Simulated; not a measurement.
# C12H20O4Sn: relaxing the atoms, batch in weak fields and harmonic vibrations, part 2 of 3

Aim: for C12H20O4Sn, 4 runs in a chain (relaxing the atoms, batch in weak fields and harmonic vibrations).

DFT PBE+D3(BJ), Gaussian basis def2-SVP, and further levels as typed in the inputs. The steps go on from the part before.

## (3) Relaxing the atoms: PBE0+D3(BJ), Gaussian basis def2-TZVP

It takes the final geometry of step 2.

Input file input.yaml:

```yaml
relax:
  f_tol: 0.001
  max_steps: 200
crystal:
  periodic: [false, false, false]
  atoms:
    - { symbol: Sn, position_ang: [-0.00184081, 0.0002396, -0.08336693] }
    - { symbol: O, position_ang: [1.65948464, 1.51148802, -0.04643802] }
    - { symbol: O, position_ang: [1.65902642, -1.51137308, -0.04643151] }
    - { symbol: C, position_ang: [2.91729266, 1.27303937, 0.00297664] }
    - { symbol: C, position_ang: [2.91690908, -1.27328604, 0.00302184] }
    - { symbol: C, position_ang: [3.53931376, -0.00022028, 0.02968031] }
    - { symbol: H, position_ang: [4.63665622, -0.00038922, 0.07252251] }
    - { symbol: C, position_ang: [3.79276439, 2.5085616, 0.03297919] }
    - { symbol: C, position_ang: [3.79200534, -2.50907093, 0.03307781] }
    - { symbol: H, position_ang: [3.58157669, 3.12399478, -0.86545764] }
    - { symbol: H, position_ang: [3.5144034, 3.12868844, 0.90962573] }
    - { symbol: H, position_ang: [4.87275044, 2.27750785, 0.07443637] }
    - { symbol: H, position_ang: [3.5806525, -3.12444698, -0.86536055] }
    - { symbol: H, position_ang: [4.8720581, -2.2783317, 0.0745587] }
    - { symbol: H, position_ang: [3.51344118, -3.12910551, 0.90972317] }
    - { symbol: O, position_ang: [-1.64725176, -1.52597076, -0.10844877] }
    - { symbol: O, position_ang: [-1.64766225, 1.52616177, -0.10848863] }
    - { symbol: C, position_ang: [-2.89895756, -1.27738487, -0.00125956] }
    - { symbol: C, position_ang: [-2.89929567, 1.2772644, -0.00131974] }
    - { symbol: C, position_ang: [-3.51263118, -0.00014589, 0.06835872] }
    - { symbol: H, position_ang: [-4.60702087, -0.00029274, 0.16066708] }
    - { symbol: C, position_ang: [-3.78329725, -2.50629745, 0.04518662] }
    - { symbol: C, position_ang: [-3.78396986, 2.50593967, 0.0451642] }
    - { symbol: H, position_ang: [-3.61980878, -3.10391921, -0.87499516] }
    - { symbol: H, position_ang: [-3.46861683, -3.14677478, 0.89439442] }
    - { symbol: H, position_ang: [-4.85823537, -2.2683033, 0.14181057] }
    - { symbol: H, position_ang: [-3.62067819, 3.10361647, -0.87501604] }
    - { symbol: H, position_ang: [-4.85884036, 2.26765634, 0.14182523] }
    - { symbol: H, position_ang: [-3.46942951, 3.1464926, 0.89436761] }
    - { symbol: C, position_ang: [-0.06573704, 0.00051527, 2.065818] }
    - { symbol: C, position_ang: [0.02199993, 0.00055927, -2.23112429] }
    - { symbol: H, position_ang: [-1.1208085, -5.101e-05, 2.39515563] }
    - { symbol: H, position_ang: [0.45254512, -0.90634652, 2.42804408] }
    - { symbol: H, position_ang: [0.45147313, 0.90811123, 2.4277399] }
    - { symbol: H, position_ang: [-1.0188402, -0.00032259, -2.6013913] }
    - { symbol: H, position_ang: [0.55347275, 0.90845768, -2.57084915] }
    - { symbol: H, position_ang: [0.55511624, -0.90626154, -2.57114703] }
basis:
  gaussian: { orbitals: def2-TZVP }
hamiltonian:
  xc: pbe0
  dispersion: d3bj
```

Started as:

```sh
$ dft run input.yaml --threads 8 --pin off --max-ram 20480MiB --backend cpu --events-out ev --progress --plain --runs-dir out
```

Output:

```text
Warning: RAYON_NUM_THREADS=8 ignored (pool sized by the plan → 8); use --threads N
[... 2 set-up lines as earlier in the session ...]
Functional definition: PBE0
  parameter a = 0.25
[... 2 set-up lines as earlier in the session ...]
  exchange = (1 - a)*pbe_x(kappa = kappa, mu = beta*pi^2/3) + a*exact_x
[... 1 set-up line as earlier in the session ...]
4105 factors; their error is unknown
mean field evaluation 1: about -26744.9174 eV, gradient 1.2e2 eV
mean field evaluation 2: about -26735.7904 eV, gradient 1.4e2 eV
mean field evaluation 4: about -26775.6633 eV, gradient 8.7e0 eV
mean field evaluation 8: about -26775.8082 eV, gradient 4.2e-1 eV
mean field evaluation 16: about -26775.8669 eV, gradient 1.3e-3 eV
mean field -26775.86684595 eV, -983.9949572542 hartree, gradient 9.9e-6 eV, S^2 0.000000; 0 other end points of the search recorded, 0 dependent functions left out
the calculation of the forces begins
reference -26775.86690880 eV, -983.9949595638 hartree; 73, 73 occupied and 593, 593 virtual orbitals, 4105 factors
relax step   1: F+E_penalty+E_count = -26776.87079473 eV  Δ(F+E_penalty+E_count) = +0.000e0 eV  max|allowed force component| = 8.496e-1 eV/Å  Δτ_max = 0.0000 Å  (38 SCF iters, accepted)
[... from here on, the SCF cycles and remarks between the steps are left out ...]
relax step   2: F+E_penalty+E_count = -26777.08109558 eV  Δ(F+E_penalty+E_count) = -2.103e-1 eV  max|allowed force component| = 3.215e-1 eV/Å  Δτ_max = 0.0738 Å  (35 SCF iters, accepted)
relax step   3: F+E_penalty+E_count = -26777.09664811 eV  Δ(F+E_penalty+E_count) = -1.555e-2 eV  max|allowed force component| = 5.321e-2 eV/Å  Δτ_max = 0.0305 Å  (36 SCF iters, accepted)
relax step   4: F+E_penalty+E_count = -26777.09733481 eV  Δ(F+E_penalty+E_count) = -6.867e-4 eV  max|allowed force component| = 3.979e-2 eV/Å  Δτ_max = 0.0149 Å  (36 SCF iters, accepted)
relax step   5: F+E_penalty+E_count = -26777.09769460 eV  Δ(F+E_penalty+E_count) = -3.598e-4 eV  max|allowed force component| = 1.324e-2 eV/Å  Δτ_max = 0.0054 Å  (36 SCF iters, accepted)
relax step   6: F+E_penalty+E_count = -26777.09770825 eV  Δ(F+E_penalty+E_count) = -1.365e-5 eV  max|allowed force component| = 5.167e-3 eV/Å  Δτ_max = 0.0008 Å  (36 SCF iters, accepted)
relax step   7: F+E_penalty+E_count = -26777.09771340 eV  Δ(F+E_penalty+E_count) = -5.150e-6 eV  max|allowed force component| = 4.175e-3 eV/Å  Δτ_max = 0.0012 Å  (36 SCF iters, accepted)
relax step   8: F+E_penalty+E_count = -26777.09771542 eV  Δ(F+E_penalty+E_count) = -2.014e-6 eV  max|allowed force component| = 2.574e-3 eV/Å  Δτ_max = 0.0009 Å  (36 SCF iters, accepted)
relax step   9: F+E_penalty+E_count = -26777.09771733 eV  Δ(F+E_penalty+E_count) = -1.912e-6 eV  max|allowed force component| = 2.573e-3 eV/Å  Δτ_max = 0.0011 Å  (36 SCF iters, accepted)
relax step  10: F+E_penalty+E_count = -26777.09772679 eV  Δ(F+E_penalty+E_count) = -9.458e-6 eV  max|allowed force component| = 5.927e-3 eV/Å  Δτ_max = 0.0084 Å  (35 SCF iters, accepted)
relax step  11: F+E_penalty+E_count = -26777.09773407 eV  Δ(F+E_penalty+E_count) = -7.281e-6 eV  max|allowed force component| = 7.714e-3 eV/Å  Δτ_max = 0.0082 Å  (36 SCF iters, accepted)
relax step  12: F+E_penalty+E_count = -26777.09774291 eV  Δ(F+E_penalty+E_count) = -8.844e-6 eV  max|allowed force component| = 8.587e-3 eV/Å  Δτ_max = 0.0121 Å  (35 SCF iters, accepted)
relax step  13: F+E_penalty+E_count = -26777.09774754 eV  Δ(F+E_penalty+E_count) = -4.632e-6 eV  max|allowed force component| = 9.047e-3 eV/Å  Δτ_max = 0.0043 Å  (36 SCF iters, accepted)
relax step  14: F+E_penalty+E_count = -26777.09775479 eV  Δ(F+E_penalty+E_count) = -7.251e-6 eV  max|allowed force component| = 7.313e-3 eV/Å  Δτ_max = 0.0082 Å  (36 SCF iters, accepted)
relax step  15: F+E_penalty+E_count = -26777.09775951 eV  Δ(F+E_penalty+E_count) = -4.718e-6 eV  max|allowed force component| = 8.253e-3 eV/Å  Δτ_max = 0.0094 Å  (36 SCF iters, accepted)
relax step  16: F+E_penalty+E_count = -26777.09776985 eV  Δ(F+E_penalty+E_count) = -1.034e-5 eV  max|allowed force component| = 6.403e-3 eV/Å  Δτ_max = 0.0158 Å  (35 SCF iters, accepted)
relax step  17: F+E_penalty+E_count = -26777.09775596 eV  Δ(F+E_penalty+E_count) = +1.389e-5 eV  max|allowed force component| = 2.684e-2 eV/Å  Δτ_max = 0.0397 Å  (35 SCF iters, rejected (line search))
relax step  18: F+E_penalty+E_count = -26777.09779622 eV  Δ(F+E_penalty+E_count) = -2.636e-5 eV  max|allowed force component| = 9.927e-3 eV/Å  Δτ_max = 0.0196 Å  (35 SCF iters, accepted)
relax step  19: F+E_penalty+E_count = -26777.09781141 eV  Δ(F+E_penalty+E_count) = -1.519e-5 eV  max|allowed force component| = 2.629e-2 eV/Å  Δτ_max = 0.0305 Å  (35 SCF iters, accepted)
relax step  20: F+E_penalty+E_count = -26777.09784944 eV  Δ(F+E_penalty+E_count) = -3.802e-5 eV  max|allowed force component| = 2.230e-2 eV/Å  Δτ_max = 0.0065 Å  (36 SCF iters, accepted)
relax step  21: F+E_penalty+E_count = -26777.09813701 eV  Δ(F+E_penalty+E_count) = -2.876e-4 eV  max|allowed force component| = 3.371e-2 eV/Å  Δτ_max = 0.0525 Å  (35 SCF iters, accepted)
relax step  22: F+E_penalty+E_count = -26777.09321992 eV  Δ(F+E_penalty+E_count) = +4.917e-3 eV  max|allowed force component| = 3.642e-1 eV/Å  Δτ_max = 0.1955 Å  (35 SCF iters, rejected (line search))
relax step  23: F+E_penalty+E_count = -26777.09789639 eV  Δ(F+E_penalty+E_count) = +2.406e-4 eV  max|allowed force component| = 7.779e-2 eV/Å  Δτ_max = 0.0610 Å  (35 SCF iters, rejected (line search))
relax step  24: F+E_penalty+E_count = -26777.09846383 eV  Δ(F+E_penalty+E_count) = -3.268e-4 eV  max|allowed force component| = 9.858e-3 eV/Å  Δτ_max = 0.0299 Å  (35 SCF iters, accepted)
relax step  25: F+E_penalty+E_count = -26777.09993774 eV  Δ(F+E_penalty+E_count) = -1.474e-3 eV  max|allowed force component| = 2.661e-2 eV/Å  Δτ_max = 0.0976 Å  (34 SCF iters, accepted)
relax step  26: F+E_penalty+E_count = -26777.10021008 eV  Δ(F+E_penalty+E_count) = -2.723e-4 eV  max|allowed force component| = 2.103e-1 eV/Å  Δτ_max = 0.1460 Å  (35 SCF iters, accepted)
relax step  27: F+E_penalty+E_count = -26777.10235458 eV  Δ(F+E_penalty+E_count) = -2.145e-3 eV  max|allowed force component| = 8.372e-2 eV/Å  Δτ_max = 0.0178 Å  (36 SCF iters, accepted)
relax step  28: F+E_penalty+E_count = -26777.10412123 eV  Δ(F+E_penalty+E_count) = -1.767e-3 eV  max|allowed force component| = 5.757e-3 eV/Å  Δτ_max = 0.0521 Å  (35 SCF iters, accepted)
relax step  29: F+E_penalty+E_count = -26777.10766829 eV  Δ(F+E_penalty+E_count) = -3.547e-3 eV  max|allowed force component| = 1.864e-1 eV/Å  Δτ_max = 0.1989 Å  (36 SCF iters, accepted)
relax step  30: F+E_penalty+E_count = -26777.10913746 eV  Δ(F+E_penalty+E_count) = -1.469e-3 eV  max|allowed force component| = 2.594e-1 eV/Å  Δτ_max = 0.1280 Å  (35 SCF iters, accepted)
relax step  31: F+E_penalty+E_count = -26777.11293460 eV  Δ(F+E_penalty+E_count) = -3.797e-3 eV  max|allowed force component| = 1.547e-1 eV/Å  Δτ_max = 0.0436 Å  (35 SCF iters, accepted)
relax step  32: F+E_penalty+E_count = -26777.11615719 eV  Δ(F+E_penalty+E_count) = -3.223e-3 eV  max|allowed force component| = 1.452e-2 eV/Å  Δτ_max = 0.0457 Å  (35 SCF iters, accepted)
relax step  33: F+E_penalty+E_count = -26777.12061532 eV  Δ(F+E_penalty+E_count) = -4.458e-3 eV  max|allowed force component| = 3.799e-2 eV/Å  Δτ_max = 0.1335 Å  (35 SCF iters, accepted)
relax step  34: F+E_penalty+E_count = -26777.12255155 eV  Δ(F+E_penalty+E_count) = -1.936e-3 eV  max|allowed force component| = 1.601e-1 eV/Å  Δτ_max = 0.1928 Å  (36 SCF iters, accepted)
relax step  35: F+E_penalty+E_count = -26777.12435061 eV  Δ(F+E_penalty+E_count) = -1.799e-3 eV  max|allowed force component| = 6.871e-2 eV/Å  Δτ_max = 0.0240 Å  (36 SCF iters, accepted)
relax step  36: F+E_penalty+E_count = -26777.12535931 eV  Δ(F+E_penalty+E_count) = -1.009e-3 eV  max|allowed force component| = 4.317e-2 eV/Å  Δτ_max = 0.0220 Å  (36 SCF iters, accepted)
relax step  37: F+E_penalty+E_count = -26777.12621765 eV  Δ(F+E_penalty+E_count) = -8.583e-4 eV  max|allowed force component| = 4.158e-2 eV/Å  Δτ_max = 0.0632 Å  (35 SCF iters, accepted)
relax step  38: F+E_penalty+E_count = -26777.12665579 eV  Δ(F+E_penalty+E_count) = -4.381e-4 eV  max|allowed force component| = 3.499e-2 eV/Å  Δτ_max = 0.0460 Å  (35 SCF iters, accepted)
relax step  39: F+E_penalty+E_count = -26777.12692160 eV  Δ(F+E_penalty+E_count) = -2.658e-4 eV  max|allowed force component| = 1.791e-2 eV/Å  Δτ_max = 0.0200 Å  (36 SCF iters, accepted)
relax step  40: F+E_penalty+E_count = -26777.12663168 eV  Δ(F+E_penalty+E_count) = +2.899e-4 eV  max|allowed force component| = 1.044e-1 eV/Å  Δτ_max = 0.0232 Å  (35 SCF iters, rejected (line search))
relax step  41: F+E_penalty+E_count = -26777.12711310 eV  Δ(F+E_penalty+E_count) = -1.915e-4 eV  max|allowed force component| = 3.104e-3 eV/Å  Δτ_max = 0.0116 Å  (36 SCF iters, accepted)
relax step  42: F+E_penalty+E_count = -26777.12730383 eV  Δ(F+E_penalty+E_count) = -1.907e-4 eV  max|allowed force component| = 1.926e-2 eV/Å  Δτ_max = 0.0332 Å  (35 SCF iters, accepted)
relax step  43: F+E_penalty+E_count = -26777.12737321 eV  Δ(F+E_penalty+E_count) = -6.938e-5 eV  max|allowed force component| = 2.040e-2 eV/Å  Δτ_max = 0.0161 Å  (36 SCF iters, accepted)
relax step  44: F+E_penalty+E_count = -26777.12746792 eV  Δ(F+E_penalty+E_count) = -9.470e-5 eV  max|allowed force component| = 2.274e-2 eV/Å  Δτ_max = 0.0431 Å  (35 SCF iters, accepted)
relax step  45: F+E_penalty+E_count = -26777.12751723 eV  Δ(F+E_penalty+E_count) = -4.932e-5 eV  max|allowed force component| = 1.480e-2 eV/Å  Δτ_max = 0.0097 Å  (36 SCF iters, accepted)
relax step  46: F+E_penalty+E_count = -26777.12755899 eV  Δ(F+E_penalty+E_count) = -4.175e-5 eV  max|allowed force component| = 6.461e-3 eV/Å  Δτ_max = 0.0082 Å  (36 SCF iters, accepted)
relax step  47: F+E_penalty+E_count = -26777.12758322 eV  Δ(F+E_penalty+E_count) = -2.423e-5 eV  max|allowed force component| = 4.795e-3 eV/Å  Δτ_max = 0.0089 Å  (36 SCF iters, accepted)
relax step  48: F+E_penalty+E_count = -26777.12759726 eV  Δ(F+E_penalty+E_count) = -1.404e-5 eV  max|allowed force component| = 5.709e-3 eV/Å  Δτ_max = 0.0107 Å  (36 SCF iters, accepted)
relax step  49: F+E_penalty+E_count = -26777.12760579 eV  Δ(F+E_penalty+E_count) = -8.534e-6 eV  max|allowed force component| = 4.088e-3 eV/Å  Δτ_max = 0.0083 Å  (36 SCF iters, accepted)
relax step  50: F+E_penalty+E_count = -26777.12761088 eV  Δ(F+E_penalty+E_count) = -5.089e-6 eV  max|allowed force component| = 1.934e-3 eV/Å  Δτ_max = 0.0044 Å  (36 SCF iters, accepted)
relax step  51: F+E_penalty+E_count = -26777.12761326 eV  Δ(F+E_penalty+E_count) = -2.379e-6 eV  max|allowed force component| = 2.146e-3 eV/Å  Δτ_max = 0.0020 Å  (36 SCF iters, accepted)
relax step  52: F+E_penalty+E_count = -26777.12761578 eV  Δ(F+E_penalty+E_count) = -2.522e-6 eV  max|allowed force component| = 2.743e-3 eV/Å  Δτ_max = 0.0022 Å  (36 SCF iters, accepted)
relax step  53: F+E_penalty+E_count = -26777.12761955 eV  Δ(F+E_penalty+E_count) = -3.763e-6 eV  max|allowed force component| = 3.901e-3 eV/Å  Δτ_max = 0.0037 Å  (36 SCF iters, accepted)
relax step  54: F+E_penalty+E_count = -26777.12762310 eV  Δ(F+E_penalty+E_count) = -3.551e-6 eV  max|allowed force component| = 2.969e-3 eV/Å  Δτ_max = 0.0045 Å  (36 SCF iters, accepted)
relax step  55: F+E_penalty+E_count = -26777.12762506 eV  Δ(F+E_penalty+E_count) = -1.965e-6 eV  max|allowed force component| = 2.192e-3 eV/Å  Δτ_max = 0.0038 Å  (36 SCF iters, accepted)
relax step  56: F+E_penalty+E_count = -26777.12762626 eV  Δ(F+E_penalty+E_count) = -1.199e-6 eV  max|allowed force component| = 1.555e-3 eV/Å  Δτ_max = 0.0009 Å  (36 SCF iters, accepted)
relax step  57: F+E_penalty+E_count = -26777.12762696 eV  Δ(F+E_penalty+E_count) = -7.022e-7 eV  max|allowed force component| = 1.247e-3 eV/Å  Δτ_max = 0.0011 Å  (36 SCF iters, accepted)
relax step  58: F+E_penalty+E_count = -26777.12762734 eV  Δ(F+E_penalty+E_count) = -3.787e-7 eV  max|allowed force component| = 2.230e-3 eV/Å  Δτ_max = 0.0016 Å  (36 SCF iters, accepted)
relax step  59: F+E_penalty+E_count = -26777.12762810 eV  Δ(F+E_penalty+E_count) = -7.594e-7 eV  max|allowed force component| = 1.162e-3 eV/Å  Δτ_max = 0.0008 Å  (36 SCF iters, accepted)
relax step  60: F+E_penalty+E_count = -26777.12762867 eV  Δ(F+E_penalty+E_count) = -5.669e-7 eV  max|allowed force component| = 9.458e-4 eV/Å  Δτ_max = 0.0013 Å  (36 SCF iters, accepted)
relax step  61: F+E_penalty+E_count = -26777.12762900 eV  Δ(F+E_penalty+E_count) = -3.300e-7 eV  max|allowed force component| = 8.897e-4 eV/Å  Δτ_max = 0.0014 Å  (36 SCF iters, accepted)
relax step  62: F+E_penalty+E_count = -26777.12762933 eV  Δ(F+E_penalty+E_count) = -3.357e-7 eV  max|allowed force component| = 9.390e-4 eV/Å  Δτ_max = 0.0017 Å  (36 SCF iters, accepted)
4105 factors; their error is unknown
mean field evaluation 480: about -26776.1041 eV, gradient 7.2e-5 eV
mean field -26776.10411689 eV, -984.0036768005 hartree, gradient 2.6e-5 eV, S^2 0.000000; 1 other end points of the search recorded, 0 dependent functions left out
the calculation of the forces begins
reference -26776.10417812 eV, -984.0036790505 hartree; 73, 73 occupied and 593, 593 virtual orbitals, 4105 factors
Total energy: -26777.12769056 eV, -984.0412924391 hartree
Atom 0 at     0.001830     0.279429     0.000376 Å, force    -0.000045    -0.000496    -0.000018 eV/Å
Atom 1 at     1.892914     1.525846     0.198554 Å, force    -0.000211     0.000250    -0.000103 eV/Å
Atom 2 at     1.392378    -1.352651     0.133908 Å, force    -0.000453     0.000064     0.000203 eV/Å
Atom 3 at     3.073293     1.125062     0.038653 Å, force     0.000031     0.000023     0.000185 eV/Å
Atom 4 at     2.654636    -1.340078    -0.009188 Å, force     0.000809     0.000096    -0.000395 eV/Å
Atom 5 at     3.475780    -0.216545    -0.093909 Å, force    -0.000188    -0.000407     0.000035 eV/Å
Atom 6 at     4.533490    -0.398305    -0.221875 Å, force    -0.000100     0.000105     0.000028 eV/Å
Atom 7 at     4.127733     2.194204     0.005043 Å, force     0.000099    -0.000041    -0.000272 eV/Å
Atom 8 at     3.282971    -2.700356    -0.074935 Å, force    -0.000131     0.000031     0.000303 eV/Å
Atom 9 at     3.898533     2.891200    -0.804427 Å, force    -0.000018    -0.000012     0.000053 eV/Å
Atom 10 at     4.085220     2.761709     0.937569 Å, force     0.000044     0.000065     0.000201 eV/Å
Atom 11 at     5.131495     1.794827    -0.131555 Å, force     0.000059     0.000016    -0.000002 eV/Å
Atom 12 at     2.838163    -3.257503    -0.902763 Å, force     0.000111     0.000105    -0.000032 eV/Å
Atom 13 at     4.363655    -2.658631    -0.200363 Å, force    -0.000013    -0.000042    -0.000031 eV/Å
Atom 14 at     3.043085    -3.245261     0.841242 Å, force     0.000067     0.000012    -0.000117 eV/Å
Atom 15 at    -1.409283    -1.335019    -0.131645 Å, force     0.000099    -0.000023     0.000084 eV/Å
Atom 16 at    -1.873250     1.549644    -0.199203 Å, force    -0.000441    -0.000126     0.000009 eV/Å
Atom 17 at    -2.671358    -1.306275     0.010779 Å, force    -0.000471     0.000130     0.000215 eV/Å
Atom 18 at    -3.058742     1.163940    -0.039990 Å, force     0.000723     0.000411     0.000447 eV/Å
Atom 19 at    -3.478254    -0.172335     0.093671 Å, force    -0.000098    -0.000343    -0.000095 eV/Å
Atom 20 at    -4.538271    -0.340548     0.221107 Å, force     0.000233     0.000143    -0.000071 eV/Å
Atom 21 at    -3.316913    -2.658401     0.077849 Å, force     0.000138    -0.000054    -0.000437 eV/Å
Atom 22 at    -4.099634     2.246347    -0.008531 Å, force    -0.000112    -0.000127    -0.000248 eV/Å
Atom 23 at    -3.083400    -3.207457    -0.837505 Å, force    -0.000170     0.000117     0.000326 eV/Å
Atom 24 at    -2.879680    -3.220088     0.906647 Å, force    -0.000147     0.000133    -0.000042 eV/Å
Atom 25 at    -4.397058    -2.602825     0.202591 Å, force     0.000187    -0.000102    -0.000035 eV/Å
Atom 26 at    -4.049495     2.811731    -0.941978 Å, force    -0.000189     0.000138    -0.000005 eV/Å
Atom 27 at    -5.108429     1.859876     0.128134 Å, force     0.000011    -0.000000     0.000060 eV/Å
Atom 28 at    -3.862077     2.941731     0.799907 Å, force     0.000120    -0.000111    -0.000007 eV/Å
Atom 29 at    -0.215511     0.571502     2.079570 Å, force     0.000650    -0.000197     0.000939 eV/Å
Atom 30 at     0.222704     0.566798    -2.079111 Å, force    -0.000164     0.000203     0.000768 eV/Å
Atom 31 at    -1.199887     0.225328     2.393336 Å, force     0.000064     0.000079    -0.000148 eV/Å
Atom 32 at     0.563963     0.012957     2.596284 Å, force    -0.000477     0.000225    -0.000585 eV/Å
Atom 33 at    -0.110277     1.634097     2.294840 Å, force    -0.000236    -0.000046    -0.000286 eV/Å
Atom 34 at    -0.564409     0.018502    -2.595107 Å, force    -0.000700    -0.000463    -0.000543 eV/Å
Atom 35 at     0.131929     1.630548    -2.295158 Å, force     0.000041     0.000483    -0.000138 eV/Å
Atom 36 at     1.202179     0.206998    -2.392780 Å, force     0.000877    -0.000239    -0.000246 eV/Å
Dipole moment:    -0.000808    -0.125406    -0.000246 e Å
```

Run time: 45 min. Hardware: 8 threads of Arm Neoverse V1, shared host; peak memory 7.8 GiB.

Relaxation path:

| step | E - E(step 1) (eV) | largest force component (eV/Å) |
| --- | --- | --- |
| 1 | 0.0000 | 0.8496 |
| 2 | -0.2103 | 0.3215 |
| 3 | -0.2259 | 0.0532 |
| 4 | -0.2265 | 0.0398 |
| 5 | -0.2269 | 0.0132 |
| 6 | -0.2269 | 0.0052 |
| 7 | -0.2269 | 0.0042 |
| 8 | -0.2269 | 0.0026 |
| 9 | -0.2269 | 0.0026 |
| 10 | -0.2269 | 0.0059 |
| 11 | -0.2269 | 0.0077 |
| 12 | -0.2269 | 0.0086 |
| 13 | -0.2270 | 0.0090 |
| 14 | -0.2270 | 0.0073 |
| 15 | -0.2270 | 0.0083 |
| 16 | -0.2270 | 0.0064 |
| 17 | -0.2270 | 0.0268 |
| 18 | -0.2270 | 0.0099 |
| 19 | -0.2270 | 0.0263 |
| 20 | -0.2271 | 0.0223 |
| 21 | -0.2273 | 0.0337 |
| 22 | -0.2224 | 0.3642 |
| 23 | -0.2271 | 0.0778 |
| 24 | -0.2277 | 0.0099 |
| 25 | -0.2291 | 0.0266 |
| 26 | -0.2294 | 0.2103 |
| 27 | -0.2316 | 0.0837 |
| 28 | -0.2333 | 0.0058 |
| 29 | -0.2369 | 0.1864 |
| 30 | -0.2383 | 0.2594 |
| 31 | -0.2421 | 0.1547 |
| 32 | -0.2454 | 0.0145 |
| 33 | -0.2498 | 0.0380 |
| 34 | -0.2518 | 0.1601 |
| 35 | -0.2536 | 0.0687 |
| 36 | -0.2546 | 0.0432 |
| 37 | -0.2554 | 0.0416 |
| 38 | -0.2559 | 0.0350 |
| 39 | -0.2561 | 0.0179 |
| 40 | -0.2558 | 0.1044 |
| 41 | -0.2563 | 0.0031 |
| 42 | -0.2565 | 0.0193 |
| 43 | -0.2566 | 0.0204 |
| 44 | -0.2567 | 0.0227 |
| 45 | -0.2567 | 0.0148 |
| 46 | -0.2568 | 0.0065 |
| 47 | -0.2568 | 0.0048 |
| 48 | -0.2568 | 0.0057 |
| 49 | -0.2568 | 0.0041 |
| 50 | -0.2568 | 0.0019 |
| 51 | -0.2568 | 0.0021 |
| 52 | -0.2568 | 0.0027 |
| 53 | -0.2568 | 0.0039 |
| 54 | -0.2568 | 0.0030 |
| 55 | -0.2568 | 0.0022 |
| 56 | -0.2568 | 0.0016 |
| 57 | -0.2568 | 0.0012 |
| 58 | -0.2568 | 0.0022 |
| 59 | -0.2568 | 0.0012 |
| 60 | -0.2568 | 0.0009 |
| 61 | -0.2568 | 0.0009 |
| 62 | -0.2568 | 0.0009 |

Step 1 is the start. Steps 17, 22, 23, 40 were tried and not accepted.

Before: Bond lengths (14 of 38 bonds, heavy atoms first): Sn1–O2 2.246 Å, Sn1–O3 2.246 Å, O2–C4 1.281 Å, O3–C5 1.281 Å, C4–C6 1.417 Å, C5–C6 1.417 Å, C4–C8 1.515 Å, C5–C9 1.515 Å, Sn1–O16 2.244 Å, Sn1–O17 2.245 Å, O16–C18 1.281 Å, O17–C19 1.281 Å, C18–C20 1.419 Å, C19–C20 1.419 Å. Angles (14 of 73 angles, heavy atoms first): Sn1–O2–C4 127.0°, O2–Sn1–O3 84.6°, O2–Sn1–O16 179.4°, O2–Sn1–O17 94.9°, O2–Sn1–C30 90.3°, O2–Sn1–C31 90.5°, O3–Sn1–O16 94.9°, O3–Sn1–O17 179.4°, O3–Sn1–C30 90.3°, O3–Sn1–C31 90.5°, O16–Sn1–O17 85.7°, O16–Sn1–C30 89.4°, O16–Sn1–C31 89.8°, O17–Sn1–C30 89.4°.

After: Bond lengths (14 of 38 bonds, heavy atoms first): Sn1–O2 2.274 Å, Sn1–O3 2.148 Å, O2–C4 1.257 Å, O3–C5 1.270 Å, C4–C6 1.407 Å, C5–C6 1.394 Å, C4–C8 1.502 Å, C5–C9 1.500 Å, Sn1–O16 2.148 Å, Sn1–O17 2.274 Å, O16–C18 1.270 Å, O17–C19 1.257 Å, C18–C20 1.394 Å, C19–C20 1.407 Å. Angles (14 of 73 angles, heavy atoms first): Sn1–O2–C4 126.5°, O2–Sn1–O3 82.7°, O2–Sn1–O16 164.5°, O2–Sn1–O17 112.8°, O2–Sn1–C30 85.6°, O2–Sn1–C31 85.7°, O3–Sn1–O16 81.8°, O3–Sn1–O17 164.5°, O3–Sn1–C30 96.3°, O3–Sn1–C31 95.6°, O16–Sn1–O17 82.7°, O16–Sn1–C30 95.6°, O16–Sn1–C31 96.3°, O17–Sn1–C30 85.7°.

(Part 2 of 3 ends here.)
